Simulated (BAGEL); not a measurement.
# GaBH3ClO (SMILES O[B](Cl)[GaH2]): a chain of runs

Wanted: the energy (HF/def2-SV(P)), then the energy (NEVPT2(2,2)/def2-SV(P)) of GaBH3ClO. 

The calculation is run with BAGEL 1.2.2.

1 further run of the same task is left out (set aside as unsound or not needed).

## Step 1: The structure to begin with

GaBH3ClO has 7 atoms, charge 0, and is taken as a singlet. As SMILES, `O[B](Cl)[GaH2]`. The O1–H5 distance was set to 1.303 Å, away from the relaxed value.

Bond lengths: O1–B2 1.344 Å, B2–Cl3 1.789 Å, B2–Ga4 2.095 Å, Ga4–H6 1.572 Å, Ga4–H7 1.572 Å. Angles: O1–B2–Cl3 118.4°, O1–B2–Ga4 123.4°, Cl3–B2–Ga4 118.3°, B2–Ga4–H6 121.3°, B2–Ga4–H7 121.3°, H6–Ga4–H7 117.4°. A long bond or contact: O1–H5 1.303 Å.

## Step 2: The energy at HF/def2-SV(P) (density fitting with svp-jkfit) (run 1)

input.json

```json
{ "bagel": [

{
  "title": "molecule",
  "basis": "def2-sv_p_.json",
  "df_basis": "svp-jkfit",
  "geometry": [
    { "atom": "O", "xyz": [    -1.59419186,    -1.68419006,     1.76598875 ] },
    { "atom": "B", "xyz": [    -0.05671068,    -0.61800658,     0.04784976 ] },
    { "atom": "Cl", "xyz": [     1.70243537,    -2.64247018,    -2.00892816 ] },
    { "atom": "Ga", "xyz": [     0.38605215,     3.29580519,    -0.34653609 ] },
    { "atom": "H", "xyz": [    -1.60796796,    -4.14662604,     1.71190290 ] },
    { "atom": "H", "xyz": [    -1.30279609,     4.85728589,    -2.22738050 ] },
    { "atom": "H", "xyz": [     2.49423061,     4.76922465,     1.14124529 ] }
  ]
},

{ "title": "hf" },

{ "title": "print", "file": "orbitals.molden", "orbitals": "true" }

]}
```

The basis set def2-SV(P) is read from a file made from the Basis Set Exchange's data (not shown).

Launch:

```
$ BAGEL_NUM_THREADS=1 BAGEL input.json > input.out
```

Output:

```text
* using 1 threads per process

  ===============================================================
  ===============================================================

  *** Geometry ***

  { "atom" : "O", "xyz" : [     -1.594192,     -1.684190,      1.765989 ] },
  { "atom" : "B", "xyz" : [     -0.056711,     -0.618007,      0.047850 ] },
  { "atom" : "Cl", "xyz" : [      1.702435,     -2.642470,     -2.008928 ] },
  { "atom" : "Ga", "xyz" : [      0.386052,      3.295805,     -0.346536 ] },
  { "atom" : "H", "xyz" : [     -1.607968,     -4.146626,      1.711903 ] },
  { "atom" : "H", "xyz" : [     -1.302796,      4.857286,     -2.227381 ] },
  { "atom" : "H", "xyz" : [      2.494231,      4.769225,      1.141245 ] },

  Number of auxiliary basis functions:      600

  Since a DF basis is specified, we compute 2- and 3-index integrals:
    o Being stored without compression. Storage requirement is 0.034 GB

  Number of basis functions:       84
  Number of electrons      :       64

    * METHOD: MOLECULE                             0.30

  *** RHF ***

  === Nuclear Repulsion ===
   274.1362033491

      * DIIS with orbital gradients will be used.

  === RHF iteration (def2-sv_p_.json) ===
      0      -2483.38023161          0.01717481           0.10
      1      -2483.47766632          0.01367276           0.10
      2      -2483.56463235          0.00144641           0.10
      3      -2483.56698021          0.00033263           0.10
      4      -2483.56712360          0.00012313           0.10
      5      -2483.56714354          0.00005347           0.10
      6      -2483.56714638          0.00002262           0.10
      7      -2483.56714709          0.00000526           0.10
      8      -2483.56714714          0.00000237           0.10
      9      -2483.56714714          0.00000106           0.10
     10      -2483.56714714          0.00000025           0.10
     11      -2483.56714714          0.00000009           0.10
     12      -2483.56714714          0.00000004           0.10
     13      -2483.56714714          0.00000001           0.10
     14      -2483.56714714          0.00000001           0.10
    * SCF iteration converged.

    * Permanent dipole moment:
           (    0.215374,     0.643653,    -0.226698) a.u.

    * METHOD: HF                                   1.71

    * METHOD: PRINT                                0.01

  ===============================================================
```

Run time: 2.2 s. Hardware: 1 thread of Arm Neoverse V2, shared host; peak memory 0.15 GiB.

## Step 3: The energy at NEVPT2(2,2)/def2-SV(P) (density fitting with svp-jkfit) (run 2)

input.json

```json
{ "bagel": [

{
  "title": "molecule",
  "basis": "def2-sv_p_.json",
  "df_basis": "svp-jkfit",
  "angstrom": false,
  "geometry": [
    { "atom": "O", "xyz": [ -1.59419186, -1.68419006,  1.76598875 ] },
    { "atom": "B", "xyz": [ -0.05671068, -0.61800658,  0.04784976 ] },
    { "atom": "Cl", "xyz": [  1.70243537, -2.64247018, -2.00892816 ] },
    { "atom": "Ga", "xyz": [  0.38605215,  3.29580519, -0.34653609 ] },
    { "atom": "H", "xyz": [ -1.60796796, -4.14662604,  1.71190290 ] },
    { "atom": "H", "xyz": [ -1.30279609,  4.85728589, -2.22738050 ] },
    { "atom": "H", "xyz": [  2.49423061,  4.76922465,  1.14124529 ] }
  ]
},
{ "title": "hf" },
{
  "title": "nevpt2",
  "nstate": 1,
  "nact": 2,
  "nclosed": 31,
  "nspin": 0,
  "active": [24, 34],
  "maxiter": 200,
  "natocc": true,
  "ncore": 16
},
{ "title": "print", "file": "orbitals.molden", "orbitals": true }

]}
```

The basis set def2-SV(P) is read from a file made from the Basis Set Exchange's data (not shown).

Launch:

```
$ BAGEL_NUM_THREADS=1 BAGEL input.json > input.out
```

Output:

```text
* using 1 threads per process

  ===============================================================
  ===============================================================

  *** Geometry ***

  { "atom" : "O", "xyz" : [     -1.594192,     -1.684190,      1.765989 ] },
  { "atom" : "B", "xyz" : [     -0.056711,     -0.618007,      0.047850 ] },
  { "atom" : "Cl", "xyz" : [      1.702435,     -2.642470,     -2.008928 ] },
  { "atom" : "Ga", "xyz" : [      0.386052,      3.295805,     -0.346536 ] },
  { "atom" : "H", "xyz" : [     -1.607968,     -4.146626,      1.711903 ] },
  { "atom" : "H", "xyz" : [     -1.302796,      4.857286,     -2.227381 ] },
  { "atom" : "H", "xyz" : [      2.494231,      4.769225,      1.141245 ] },

  Number of auxiliary basis functions:      600

[... 21 lines left out ...]
    * SCF iteration converged.
[... 1 line left out ...]
    * Permanent dipole moment:
[... 22 lines left out ...]
      0  0     -2483.56866191     3.52e-04      0.03

      1  0     -2483.59159856     1.60e-03      0.43
[... 27 lines of this table left out ...]
     15  0     -2483.60379435     3.98e-09      0.43

    * Second-order optimization converged. *

     guess   0:   closed 1.                   open ..

  === FCI iteration ===

      0  0     -2483.56546318     1.03e-01      0.00
      1  0     -2483.60317256     1.06e-02      0.00
      2  0 *   -2483.60379435     1.12e-15      0.00

     * ci vector, state   0, <S^2> = 0.0000
       2.     0.9829668128
       .2    -0.1837831465

  === DF-NEVPT2 calculation ===

    * 3-index integral transformation done
    * assembly done

      NEVPT2 correlation energy:   -0.5738996276      0.16

          (+0)     -0.4898123527
          (+0)'    -0.0345845044
          (+1)     -0.0091853202
          (+1)'    -0.0000000000
          (+2)     -0.0005845099
          (-1)     -0.0362848856
          (-1)'     0.0000000000
          (-2)     -0.0034480548

      NEVPT2 total energy:       -2484.1776939737

    * METHOD: NEVPT2                               8.22

    * METHOD: PRINT                                0.01

  ===============================================================
```

It took 11 s on 1 thread of Arm Neoverse V2, shared host; peak memory 0.15 GiB.

## Step 4: What came out

| quantity | value |
| --- | --- |
| run 1, HF/def2-SV(P): total energy | -2483.56715 Eh |
| run 1, HF/def2-SV(P): dipole moment | 1.82 D |
| run 1, HF/def2-SV(P): HOMO energy | -10.28 eV |
| run 1, HF/def2-SV(P): LUMO energy | 1.13 eV |
| run 1, HF/def2-SV(P): HOMO–LUMO gap | 11.41 eV |
| run 2, NEVPT2(2,2)/def2-SV(P): total energy | -2484.17769 Eh |
